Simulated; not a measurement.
# HgGe2Ru2: one candidate structure, part 3 of 3

Aim: relax HgGe2Ru2 from this start, ThCr2Si2 type (I4/mmm, No. 139), and see where it ends.

DFT PBE, scalar-relativistic, plane waves, PAW.

## 4. The relaxation

File input.yaml:

```yaml
crystal:
  lattice:
    - [-1.868524495, 1.868524495, 6.0597885036]
    - [1.868524495, -1.868524495, 6.0597885036]
    - [1.868524495, 1.868524495, -6.0597885036]
  atoms:
    - { symbol: Ge, position: [0.25, 0.75, 0.5] }
    - { symbol: Ge, position: [0.75, 0.25, 0.5] }
    - { symbol: Hg, position: [0.0, 0.0, 0.0] }
    - { symbol: Ru, position: [0.6118508286, 0.6118508286, 0.0] }
    - { symbol: Ru, position: [0.3881491714, 0.3881491714, 0.0] }
basis:
  ecutwfc: 420
kpoints:
  mp_grid: { grid: [14, 14, 14] }
hamiltonian:
  xc: pbe
scf:
  occupations: { method: gaussian, width: 0.1 }
output:
  forces: true
  stress: true
  eigenvalues: true
relax:
  adjacent_minimum: "off"
  f_tol: 0.01
  max_steps: 80
  cell: { stress_tol: 0.05 }
```

Command:

```bash
> dft run input.yaml --threads 1 --pin off --max-ram 2560MiB --backend cpu --events-out ev --progress --plain --runs-dir out
```

Log:

```text
Warning: RAYON_NUM_THREADS=1 ignored (pool sized by the plan → 1); use --threads N
basis.fft_grid_basis auto: the FFT boxes are laid along the combinations [[1, 0, 1], [0, 1, 1], [0, 0, 1]] of the cell's own vectors, 3.737, 3.737 and 6.611 Å long. The dense box has 25×25×45 points. Along the cell's own vectors, as sized, it would have 45×45×45, 3.24 times as many. Of the 16 symmetry operations that the crystal satisfies within crystal.symmetry.tolerance (time reversal apart; of a slab, those that keep its plane) the dense box along the cell's own vectors carries 16, and the one as laid loses 12 of those. basis.fft_grid_basis: typed keeps the cell's own vectors: state it where this run's energies or levels are differenced outside the engine with another run's, or held beside a run that keeps those vectors.
[... 10 set-up lines as earlier in the session ...]
Crystal: 5 atoms, lattice volume = 84.628 Å³
Basis set: ecut = 420 eV, 1633 PW (Γ), FFT grids on a1+a3, a2+a3, a3, exchange–correlation on 50×50×90 points (8 copies of the dense FFT grid, shifted against one another)
Bands: 48, of which v1, the nominal top of the filled ones, is band 40 counted from 1 (39 counted from 0)
[... 2 set-up lines as earlier in the session ...]
k-points: 244 of 2744
[... 10 set-up lines as earlier in the session ...]
SCF iter   1: F=—  HF=-34160.425268 eV  |F-HF|=—  |Δ(HF+E_count)|=         —  Δρ=5.64e-3  dr2=8.41e-3  ethr=1.77e-3  ⟨swp⟩=5.7  Hψ=38421  notcnv=0  defer=46
preconditioner: auto → Kerker (q_TF=auto, 2.703 Å⁻¹)  [metal: Δε(μ)=0.008 eV  Ē_g=15.201 eV  σ=0.100 eV  W_gap=0.04  n_scr=32 (ndim 8)  ℏωp=30.2 eV  f_vac=0.000  D(μ)=2.86/eV (n_scr^D=24)]
SCF iter   2: F=—  HF=-34160.427259 eV  |F-HF|=—  |Δ(HF+E_count)|=   1.99e-3  Δρ=3.07e-3  dr2=2.94e-3  ethr=1.05e-5  ⟨swp⟩=2.0  Hψ=18287  notcnv=0  defer=50
SCF iter   3: F=—  HF=-34160.427481 eV  |F-HF|=—  |Δ(HF+E_count)|=   2.22e-4  Δρ=4.66e-4  dr2=2.02e-4  ethr=3.68e-6  ⟨swp⟩=2.1  Hψ=19298  notcnv=0  defer=50
SCF iter   4: F=—  HF=-34160.427462 eV  |F-HF|=—  |Δ(HF+E_count)|=   1.93e-5  Δρ=1.48e-4  dr2=4.13e-5  ethr=2.53e-7  ⟨swp⟩=2.5  Hψ=20006  notcnv=0  defer=50
SCF iter   5: F=—  HF=-34160.427446 eV  |F-HF|=—  |Δ(HF+E_count)|=   1.63e-5  Δρ=7.82e-5  dr2=8.45e-6  ethr=5.16e-8  ⟨swp⟩=2.0  Hψ=17547  notcnv=0  defer=50
SCF iter   6: F=—  HF=-34160.427444 eV  |F-HF|=—  |Δ(HF+E_count)|=   1.96e-6  Δρ=4.07e-5  dr2=3.79e-6  ethr=1.06e-8  ⟨swp⟩=2.0  Hψ=15175  notcnv=0  defer=50
SCF iter   7: F=—  HF=-34160.427443 eV  |F-HF|=—  |Δ(HF+E_count)|=   6.98e-7  Δρ=1.23e-5  dr2=3.18e-7  ethr=4.73e-9  ⟨swp⟩=2.0  Hψ=17799  notcnv=0  defer=50
SCF iter   8: F=-34160.427443 eV  HF=-34160.427443 eV  |F-HF|=1.99e-8  |Δ(HF+E_count)|=   2.10e-8  Δρ=4.22e-6  dr2=2.70e-8  ethr=1.25e-10  ⟨swp⟩=7.5  Hψ=45487  notcnv=0
SCF 1 converged in 8 iterations: F = -34160.427443 eV  dr2 = 2.70e-8
relax step   1: F+E_penalty+E_count = -34160.42744308 eV  Δ(F+E_penalty+E_count) = +0.000e0 eV  max|allowed force component| = 1.556e-1 eV/Å  Δτ_max = 0.0000 Å  P = -0.040 GPa  Ω = 84.628 Å³  (8 SCF iters, dr2 threshold 1.00e-7 eV, accepted)
Crystal: 5 atoms, lattice volume = 84.910 Å³
[... 2 set-up lines as earlier in the session ...]
iter 1 solved again at ethr=1.49e-6 eV; its pass at ethr=3.10e-3 eV (dr2=1.19e-3 eV) is discarded
SCF iter   1: F=—  HF=-34160.428953 eV  |F-HF|=—  |Δ(HF+E_count)|=         —  Δρ=1.63e-3  dr2=9.19e-4  ethr=1.49e-6  ⟨swp⟩=2.0  Hψ=48673  notcnv=0
preconditioner: auto → Kerker (q_TF=auto, 2.701 Å⁻¹)  [metal: Δε(μ)=0.015 eV  Ē_g=15.204 eV  σ=0.100 eV  W_gap=0.08  n_scr=32 (ndim 8)  ℏωp=30.2 eV  f_vac=0.000  D(μ)=2.87/eV (n_scr^D=24)]
SCF iter   2: F=—  HF=-34160.428878 eV  |F-HF|=—  |Δ(HF+E_count)|=   7.58e-5  Δρ=8.79e-4  dr2=3.56e-4  ethr=1.15e-6  ⟨swp⟩=1.0  Hψ=11712  notcnv=0
SCF iter   3: F=—  HF=-34160.428807 eV  |F-HF|=—  |Δ(HF+E_count)|=   7.04e-5  Δρ=1.19e-4  dr2=3.81e-5  ethr=4.44e-7  ⟨swp⟩=1.5  Hψ=13336  notcnv=0
SCF iter   4: F=—  HF=-34160.428802 eV  |F-HF|=—  |Δ(HF+E_count)|=   5.26e-6  Δρ=5.90e-5  dr2=6.10e-6  ethr=4.76e-8  ⟨swp⟩=2.0  Hψ=15806  notcnv=0
SCF iter   5: F=—  HF=-34160.428799 eV  |F-HF|=—  |Δ(HF+E_count)|=   3.35e-6  Δρ=2.91e-5  dr2=1.46e-6  ethr=7.63e-9  ⟨swp⟩=2.0  Hψ=17239  notcnv=0
SCF iter   6: F=-34160.428798 eV  HF=-34160.428799 eV  |F-HF|=3.67e-8  |Δ(HF+E_count)|=   1.75e-7  Δρ=1.00e-5  dr2=9.39e-8  ethr=6.25e-10  ⟨swp⟩=4.8  Hψ=39822  notcnv=0
SCF 2 converged in 6 iterations: F = -34160.428798 eV  dr2 = 9.39e-8
relax step   2: F+E_penalty+E_count = -34160.42879847 eV  Δ(F+E_penalty+E_count) = -1.355e-3 eV  max|allowed force component| = 3.173e-2 eV/Å  Δτ_max = 0.0120 Å  P = -0.249 GPa  Ω = 84.910 Å³  energy of the carried Pulay correction = -1.005e-4 eV  (6 SCF iters, dr2 threshold 5.00e-7 eV, accepted)
Crystal: 5 atoms, lattice volume = 84.696 Å³
iter 1 solved again at ethr=5.07e-8 eV; its pass at ethr=3.10e-3 eV (dr2=4.06e-5 eV) is discarded
SCF iter   1: F=—  HF=-34160.429141 eV  |F-HF|=—  |Δ(HF+E_count)|=         —  Δρ=3.56e-4  dr2=5.82e-5  ethr=5.07e-8  ⟨swp⟩=2.0  Hψ=47357  notcnv=0
preconditioner: auto → Kerker (q_TF=auto, 2.702 Å⁻¹)  [metal: Δε(μ)=0.004 eV  Ē_g=15.213 eV  σ=0.100 eV  W_gap=0.03  n_scr=32 (ndim 8)  ℏωp=30.2 eV  f_vac=0.000  D(μ)=2.86/eV (n_scr^D=24)]
SCF iter   2: F=—  HF=-34160.429110 eV  |F-HF|=—  |Δ(HF+E_count)|=   3.10e-5  Δρ=1.88e-4  dr2=1.64e-5  ethr=5.07e-8  ⟨swp⟩=2.0  Hψ=12653  notcnv=0
SCF iter   3: F=—  HF=-34160.429107 eV  |F-HF|=—  |Δ(HF+E_count)|=   2.44e-6  Δρ=2.87e-5  dr2=5.80e-7  ethr=2.06e-8  ⟨swp⟩=2.0  Hψ=15619  notcnv=0
iter 4 did not close the SCF: its close was put off for the readings that it lacked (scf_convergence_deferred on its scf_iter line)
SCF iter   4: F=-34160.429107 eV  HF=-34160.429107 eV  |F-HF|=1.88e-7  |Δ(HF+E_count)|=   8.70e-9  Δρ=1.15e-5  dr2=1.08e-7  ethr=7.25e-10  ⟨swp⟩=2.0  Hψ=17496  notcnv=0
iter 5 did not close the SCF: its close was put off for the readings that it lacked (scf_convergence_deferred on its scf_iter line)
SCF iter   5: F=-34160.429107 eV  HF=-34160.429107 eV  |F-HF|=5.80e-9  |Δ(HF+E_count)|=   7.66e-8  Δρ=4.44e-6  dr2=1.99e-8  ethr=1.34e-10  ⟨swp⟩=2.0  Hψ=16060  notcnv=0
SCF iter   6: F=-34160.429107 eV  HF=-34160.429107 eV  |F-HF|=3.13e-10  |Δ(HF+E_count)|=   1.00e-9  Δρ=1.32e-6  dr2=1.76e-9  ethr=2.48e-11  ⟨swp⟩=1.9  Hψ=35340  notcnv=0
SCF 3 converged in 6 iterations: F = -34160.429107 eV  dr2 = 1.76e-9
relax step   3: F+E_penalty+E_count = -34160.42910730 eV  Δ(F+E_penalty+E_count) = -3.088e-4 eV  max|allowed force component| = 8.092e-3 eV/Å  Δτ_max = 0.0024 Å  P = +0.045 GPa  Ω = 84.696 Å³  energy of the carried Pulay correction = -2.439e-5 eV  (6 SCF iters, dr2 threshold 1.66e-7 eV, accepted)
Crystal: 5 atoms, lattice volume = 84.714 Å³
iter 1 solved again at ethr=1.02e-8 eV; its pass at ethr=3.10e-3 eV (dr2=8.19e-6 eV) is discarded
SCF iter   1: F=—  HF=-34160.429134 eV  |F-HF|=—  |Δ(HF+E_count)|=         —  Δρ=5.47e-5  dr2=8.49e-6  ethr=1.02e-8  ⟨swp⟩=2.0  Hψ=47110  notcnv=0
preconditioner: auto → Kerker (q_TF=auto, 2.702 Å⁻¹)  [metal: Δε(μ)=0.005 eV  Ē_g=15.211 eV  σ=0.100 eV  W_gap=0.03  n_scr=32 (ndim 8)  ℏωp=30.2 eV  f_vac=0.000  D(μ)=2.86/eV (n_scr^D=24)]
SCF iter   2: F=—  HF=-34160.429110 eV  |F-HF|=—  |Δ(HF+E_count)|=   2.35e-5  Δρ=3.49e-5  dr2=4.46e-6  ethr=1.02e-8  ⟨swp⟩=1.0  Hψ=11712  notcnv=0
SCF iter   3: F=—  HF=-34160.429109 eV  |F-HF|=—  |Δ(HF+E_count)|=   8.36e-7  Δρ=1.29e-5  dr2=2.37e-7  ethr=5.58e-9  ⟨swp⟩=2.0  Hψ=13823  notcnv=0
SCF iter   4: F=—  HF=-34160.429109 eV  |F-HF|=—  |Δ(HF+E_count)|=   1.00e-7  Δρ=7.32e-6  dr2=4.04e-8  ethr=2.96e-10  ⟨swp⟩=2.0  Hψ=17964  notcnv=0
iter 5 did not close the SCF: its close was put off for the readings that it lacked (scf_convergence_deferred on its scf_iter line)
SCF iter   5: F=-34160.429109 eV  HF=-34160.429109 eV  |F-HF|=3.35e-10  |Δ(HF+E_count)|=   7.52e-9  Δρ=1.70e-6  dr2=2.21e-9  ethr=5.05e-11  ⟨swp⟩=2.0  Hψ=18415  notcnv=0
SCF iter   6: F=-34160.429109 eV  HF=-34160.429109 eV  |F-HF|=1.46e-11  |Δ(HF+E_count)|=  5.82e-11  Δρ=5.38e-7  dr2=2.29e-10  ethr=2.77e-12  ⟨swp⟩=2.0  Hψ=35638  notcnv=0
SCF 4 converged in 6 iterations: F = -34160.429109 eV  dr2 = 2.29e-10
relax step   4: F+E_penalty+E_count = -34160.42910911 eV  Δ(F+E_penalty+E_count) = -1.810e-6 eV  max|allowed force component| = 1.258e-3 eV/Å  Δτ_max = 0.0003 Å  P = -0.004 GPa  Ω = 84.714 Å³  energy of the carried Pulay correction = -3.082e-5 eV  (6 SCF iters, dr2 threshold 1.68e-8 eV, accepted)
Initial wavefunctions: pseudopotential atomic-orbital guess (no wavefunctions were taken with the density)
iter 1 solved again at ethr=2.79e-7 eV; its pass at ethr=3.10e-3 eV (dr2=2.23e-4 eV) is discarded
SCF iter   1: F=—  HF=-34160.429107 eV  |F-HF|=—  |Δ(HF+E_count)|=         —  Δρ=1.35e-4  dr2=3.29e-7  ethr=2.79e-7  ⟨swp⟩=3.0  Hψ=65053  notcnv=0
preconditioner: auto → Kerker (q_TF=auto, 2.702 Å⁻¹)  [metal: Δε(μ)=0.005 eV  Ē_g=15.212 eV  σ=0.100 eV  W_gap=0.03  n_scr=32 (ndim 8)  ℏωp=30.2 eV  f_vac=0.000  D(μ)=2.86/eV (n_scr^D=24)]
SCF iter   2: F=—  HF=-34160.429137 eV  |F-HF|=—  |Δ(HF+E_count)|=   2.99e-5  Δρ=6.89e-5  dr2=8.48e-8  ethr=4.11e-10  ⟨swp⟩=2.0  Hψ=21205  notcnv=0
SCF iter   3: F=—  HF=-34160.429155 eV  |F-HF|=—  |Δ(HF+E_count)|=   1.85e-5  Δρ=6.10e-7  dr2=1.26e-10  ethr=1.06e-10  ⟨swp⟩=1.4  Hψ=11865  notcnv=0
iter 4 did not close the SCF: its close was put off for the readings that it lacked (scf_convergence_deferred on its scf_iter line)
SCF iter   4: F=-34160.429155 eV  HF=-34160.429155 eV  |F-HF|=7.28e-12  |Δ(HF+E_count)|=  2.91e-11  Δρ=2.80e-7  dr2=3.28e-11  ethr=1.00e-12  ⟨swp⟩=2.0  Hψ=15914  notcnv=0
iter 5 did not close the SCF: its close was put off for the readings that it lacked (scf_convergence_deferred on its scf_iter line)
SCF iter   5: F=-34160.429155 eV  HF=-34160.429155 eV  |F-HF|=0.00e0  |Δ(HF+E_count)|=  1.46e-11  Δρ=8.05e-8  dr2=7.11e-12  ethr=1.00e-12  ⟨swp⟩=1.0  Hψ=11712  notcnv=0
iter 6 did not close the SCF: its close was put off for the readings that it lacked (scf_convergence_deferred on its scf_iter line)
SCF iter   6: F=-34160.429155 eV  HF=-34160.429155 eV  |F-HF|=7.28e-12  |Δ(HF+E_count)|=  1.46e-11  Δρ=5.24e-8  dr2=2.83e-12  ethr=1.00e-12  ⟨swp⟩=1.0  Hψ=11712  notcnv=0
iter 7 did not close the SCF: its close was put off for the readings that it lacked (scf_convergence_deferred on its scf_iter line)
SCF iter   7: F=-34160.429155 eV  HF=-34160.429155 eV  |F-HF|=1.46e-11  |Δ(HF+E_count)|=    0.00e0  Δρ=2.10e-8  dr2=4.36e-13  ethr=1.00e-12  ⟨swp⟩=1.0  Hψ=11712  notcnv=0
SCF iter   8: F=-34160.429155 eV  HF=-34160.429155 eV  |F-HF|=7.28e-12  |Δ(HF+E_count)|=  7.28e-12  Δρ=3.38e-9  dr2=1.31e-14  ethr=1.00e-12  ⟨swp⟩=2.0  Hψ=31686  notcnv=0
SCF 5 converged in 8 iterations: F = -34160.429155 eV  dr2 = 1.31e-14
relax step   5: F+E_penalty+E_count = -34160.42915518 eV  Δ(F+E_penalty+E_count) = -4.607e-5 eV  max|allowed force component| = 1.234e-3 eV/Å  Δτ_max = 0.0000 Å  P = -0.005 GPa  Ω = 84.714 Å³  stress off target by 9.82e-3 GPa  SCF on the basis re-selected at this cell (its energy is not comparable with the rows above)  (8 SCF iters)
basis re-selected at this cell: Δ(F+E_penalty+E_count) = -4.607e-5 eV, ΔP = -0.000 GPa vs the last step (what re-selecting the basis moved, of the pressure what is left beyond the Pulay correction that the steps carried, after the strain that the cell walked since its last selection, with what the two solves' SCF thresholds leave and, on support functions, any second-order correction that the steps lacked; it is no measure of the basis error at this ecutwfc). This SCF's stress stands 9.82e-3 GPa from its target on what of the cell is left free (relax.cell.stress_tol is 5.00e-2 GPa) and its largest allowed force component is 1.23e-3 eV/Å (relax.f_tol is 1.00e-2 eV/Å): within both
SCF converged after 8 iterations
Free energy (F): -34160.429155 eV
Harris-Foulkes:  -34160.429155 eV  (|F-HF|=7.28e-12)
Internal energy: -34160.414845 eV  (E = F + TS)
E sigma→0 (E₀):  -34160.422000 eV
Entropy (-TS):   -0.014310 eV (-2.862 meV/atom)
Fermi energy:    16.316907 eV
--- Per-component energies (eV) ---
  E_band       = -740.681227
  E_kinetic    = 1861.663143
  E_local      = -9486.626305  (includes V_loc(G=0)·N_el)
  E_nonlocal   = 1602.438118
  E_hartree    = 3834.957593
  E_xc         = -753.647234
  E_vxc        = -871.485493  (∫ρ·V_xc dr)
  E_paw        = -20909.678284  (= ΣΔE_a)
  E_vpaw       = -1516.586946  (= ΣTr[D̂ρ^β])
  E_aug_tail   = 0.001069  (compensation charges beyond the density's cutoff)
  E_ewald      = -10309.522945
  E_smearing   = -0.014310  (= −TS)
  E_closure    = 0.000000  (closes the sum)
  Σ components = -34160.429155   (vs F -34160.429155, Δ=0.00e0)
--- Forces (eV/Å), atoms counted from 1 ---
  atom   1  Ge     0.00000000     0.00000000     0.00000000
  atom   2  Ge     0.00000000     0.00000000     0.00000000
  atom   3  Hg    -0.00000000     0.00000000     0.00000000
  atom   4  Ru     0.00000000     0.00000000     0.00123435
  atom   5  Ru    -0.00000000    -0.00000000    -0.00123435
  max |Σ_I F_I| component: 8.67e-19 eV/Å
--- Stress (GPa, compression-positive) ---
       -0.009824       0.000000       0.000000
        0.000000      -0.009824       0.000000
        0.000000       0.000000       0.006006
  P = ⅓ Tr σ = -0.0045 GPa (-0.045 kbar)
--- Band table (eV; the first three rows and the last of 244) ---
  k-point 0: bands = ["-98.3960", "-55.7131", "-55.6897", "-46.8442", "-46.8442", "-46.8068", "-26.0039", "-25.7699", "-25.6937", "-25.6937", "-25.6709", "-25.6709", "-8.2875", "-8.1869", "-8.0783", "-8.0638", "-8.0638", "-7.9844", "-7.9721", "-7.9721", "-7.9209", "-7.8819", "3.9867", "9.1269", "9.2221", "9.6069", "9.7543", "9.7543", "10.6907", "11.1077", "11.4382", "12.5111", "12.5111", "13.6991", "14.1358", "14.1859", "14.1859", "15.6646", "15.7784", "15.9416", "17.8338", "18.8407", "18.8407", "21.1405", "21.1405", "21.6078", "23.1596", "23.5108"]
  k-point 1: bands = ["-98.3960", "-55.7131", "-55.6897", "-46.8443", "-46.8443", "-46.8068", "-26.0036", "-25.7699", "-25.6947", "-25.6945", "-25.6717", "-25.6716", "-8.2784", "-8.1812", "-8.0735", "-8.0643", "-8.0590", "-7.9886", "-7.9772", "-7.9719", "-7.9250", "-7.8919", "4.0908", "9.1689", "9.2615", "9.5858", "9.6732", "9.7127", "10.7358", "10.9159", "11.2623", "12.4518", "13.0518", "13.6747", "14.0572", "14.1741", "14.3227", "15.6709", "15.6768", "15.8674", "17.8591", "18.6798", "19.0817", "20.5928", "20.7598", "22.0036", "23.2651", "23.3178"]
  k-point 2: bands = ["-98.3960", "-55.7129", "-55.6895", "-46.8446", "-46.8445", "-46.8068", "-26.0026", "-25.7699", "-25.6974", "-25.6964", "-25.6739", "-25.6733", "-8.2547", "-8.1650", "-8.0657", "-8.0583", "-8.0455", "-8.0003", "-7.9915", "-7.9713", "-7.9493", "-7.9067", "4.4005", "9.2898", "9.3741", "9.5276", "9.5302", "9.5376", "10.2377", "10.8608", "11.4793", "12.4561", "13.6254", "13.8327", "13.9251", "14.1255", "14.5443", "15.4185", "15.5704", "15.7866", "17.8746", "18.3934", "19.7388", "19.8556", "19.9143", "21.5131", "22.9623", "23.7348"]
  k-point 243: bands = ["-98.3960", "-55.7129", "-55.6899", "-46.8442", "-46.8442", "-46.8068", "-25.9985", "-25.7755", "-25.6943", "-25.6943", "-25.6704", "-25.6704", "-8.2875", "-8.1874", "-8.0782", "-8.0637", "-8.0637", "-7.9844", "-7.9722", "-7.9722", "-7.9210", "-7.8819", "4.1528", "8.6666", "9.0565", "9.4596", "9.6080", "9.7601", "9.7601", "11.7275", "12.2051", "12.2051", "13.4726", "13.7395", "14.1146", "15.4222", "15.4222", "15.5568", "15.7195", "15.8858", "16.7212", "16.7212", "17.6921", "20.7183", "21.6098", "23.6503", "24.1353", "24.1353"]
--- Relaxed structure (4 steps of the walk, 4 accepted, 1 SCFs on fresh bases) ---
  F+E_penalty+E_count = -34160.42915518 eV   max|allowed force component| = 1.234e-3 eV/Å   (the final SCF, on the basis selected at the relaxed cell)
  cell:  # Å, volume = 84.7144 Å³
    - [-1.8664681527101519, 1.8664681527101519, 6.0793376044477405]
    - [1.8664681527101519, -1.8664681527101519, 6.0793376044477405]
    - [1.8664681527101519, 1.8664681527101519, -6.0793376044477405]
  atoms:
    - { symbol: Ge, position: [0.24999999999999997, 0.7499999999999999, 0.49999999999999994] }
    - { symbol: Ge, position: [0.7499999999999999, 0.24999999999999997, 0.49999999999999994] }
    - { symbol: Hg, position: [6.441029779552611e-20, 6.441029779552612e-20, 9.260396045332052e-36] }
    - { symbol: Ru, position: [0.6126188143703504, 0.6126188143703504, 4.0813105172664343e-35] }
    - { symbol: Ru, position: [0.3873811856296495, 0.3873811856296495, 3.8482089579530127e-35] }
```

Run time: 4.3 min. Hardware: 1 thread of Arm Neoverse V2, shared host; peak memory 0.89 GiB.

Step by step:

| step | E - E(step 1) (eV/cell) | largest force component (eV/Å) | pressure (GPa) | volume (Å³) |
| --- | --- | --- | --- | --- |
| 1 | 0.0000 | 0.1556 | -0.04 | 84.63 |
| 2 | -0.0014 | 0.0317 | -0.25 | 84.91 |
| 3 | -0.0017 | 0.0081 | 0.04 | 84.70 |
| 4 | -0.0017 | 0.0013 | 0.00 | 84.71 |
| 5 | -0.0017 | 0.0012 | 0.00 | 84.71 |

Step 1 is the start. Step 5 repeats the geometry before it on a plane-wave basis chosen anew for that cell, so its energy need not be comparable with the rows above.

Lengths and angles in the start's conventional setting:

|  | before | after | change |
| --- | --- | --- | --- |
| a (Å) | 3.737 | 3.733 | -0.1 % |
| b (Å) | 3.737 | 3.733 | -0.1 % |
| c (Å) | 12.120 | 12.159 | +0.3 % |
| volume (Å³/atom) | 16.93 | 16.94 | +0.1 % |
| shortest distance (Å) | 2.509 | 2.505 | -0.2 % |
| space group (0.01 Å) | I4/mmm | I4/mmm | same |

The run keeps the 16 symmetry operations of the start, so it could not have lowered the symmetry.

## 5. Changed: xc r2scan

File input.yaml:

```yaml
crystal:
  lattice:
    - [-1.8664681527, 1.8664681527, 6.0793376044]
    - [1.8664681527, -1.8664681527, 6.0793376044]
    - [1.8664681527, 1.8664681527, -6.0793376044]
  atoms:
    - { symbol: Ge, position: [0.25, 0.75, 0.5] }
    - { symbol: Ge, position: [0.75, 0.25, 0.5] }
    - { symbol: Hg, position: [0.0, 0.0, 0.0] }
    - { symbol: Ru, position: [0.6126188144, 0.6126188144, 0.0] }
    - { symbol: Ru, position: [0.3873811856, 0.3873811856, 0.0] }
basis:
  ecutwfc: 420
kpoints:
  mp_grid: { grid: [14, 14, 14] }
hamiltonian:
  xc: r2scan
scf:
  occupations: { method: gaussian, width: 0.1 }
output:
  forces: true
  eigenvalues: true
  stress: true
```

Command:

```bash
> dft run input.yaml --threads 1 --pin off --max-ram 2560MiB --backend cpu --events-out ev --progress --plain --runs-dir out
```

Log (excerpt; [...] marks lines left out):

```text
Warning: basis.ecutwfc = 420 eV is below the records' recommended 500 eV, and the density's cutoff is lower with it unless basis.ecutrho_ratio is high enough to keep the records' density cutoff: compare with a run at a higher cutoff
Warning: RAYON_NUM_THREADS=1 ignored (pool sized by the plan → 1); use --threads N
[...]
[... 1 set-up line as earlier in the session ...]
Pseudopotential: Ge, paw, valence charge 14, recommended cutoff 500 eV (meta_gga), Ge.paw
Pseudopotential: Hg, paw, valence charge 20, recommended cutoff 500 eV (meta_gga), Hg.paw
[...]
Fermi energy:    16.227810 eV
[...]
--- Forces (eV/Å), atoms counted from 1 ---
  atom   1  Ge     0.00000000     0.00000000     0.00000000
  atom   2  Ge    -0.00000000    -0.00000000     0.00000000
  atom   3  Hg     0.00000000     0.00000000     0.00000000
  atom   4  Ru     0.00000000     0.00000000     0.33889486
  atom   5  Ru    -0.00000000    -0.00000000    -0.33889486
[...]
--- Stress (GPa, compression-positive) ---
       -3.811126       0.000000       0.000000
        0.000000      -3.811126       0.000000
        0.000000       0.000000      -4.051916
  P = ⅓ Tr σ = -3.8914 GPa (-38.914 kbar)
--- Band table (eV; the first three rows and the last of 244) ---
[...]
```

Wall time 94 s (1 thread of Arm Neoverse V2, shared host); peak memory 0.94 GiB.

| run | ending | energy change | pressure (GPa) | gap (eV) | force (eV/Å) | cycles | time |
| --- | --- | --- | --- | --- | --- | --- | --- |
| step 4 | converged | - | 0.0 | 0.00 | 0.00 | - | 4.3 min |
| variant | converged | not comparable | -3.9 | 0.00 | 0.34 | 9 | 94 s |

A change of functional puts the total energy on another scale; the pressure goes from 0.0 to -3.9 GPa and the largest force goes from 0.00 to 0.34 eV/Å. The cutoff is under what these potentials recommend, as the log warns, so basis error is mixed in.

## 6. Results

The summary covers parts 1 to 3. Changes of volume or cell count from the first structure of part 1.

Formation energies count from the elements, computed with the same settings in runs not shown here.

| quantity | value |
| --- | --- |
| cell (conventional) | a = 3.733 Å, b = 3.733 Å, c = 12.159 Å, α = 90.00°, β = 90.00°, γ = 90.00° |
| space group | I4/mmm (No. 139) |
| volume | 16.94 Å³/atom |
| gap on the mesh | none (metal) |
| formation energy from the elements | +0.072 eV/atom |

What this shows: The space group stayed I4/mmm, and from the first guess the volume went from 16.95 to 16.94 Å³/atom. The formation energy of +0.07 eV/atom is positive, so the elements lie lower than this structure; another structure of the compound can lie lower. Spin-orbit coupling is left out for Hg.
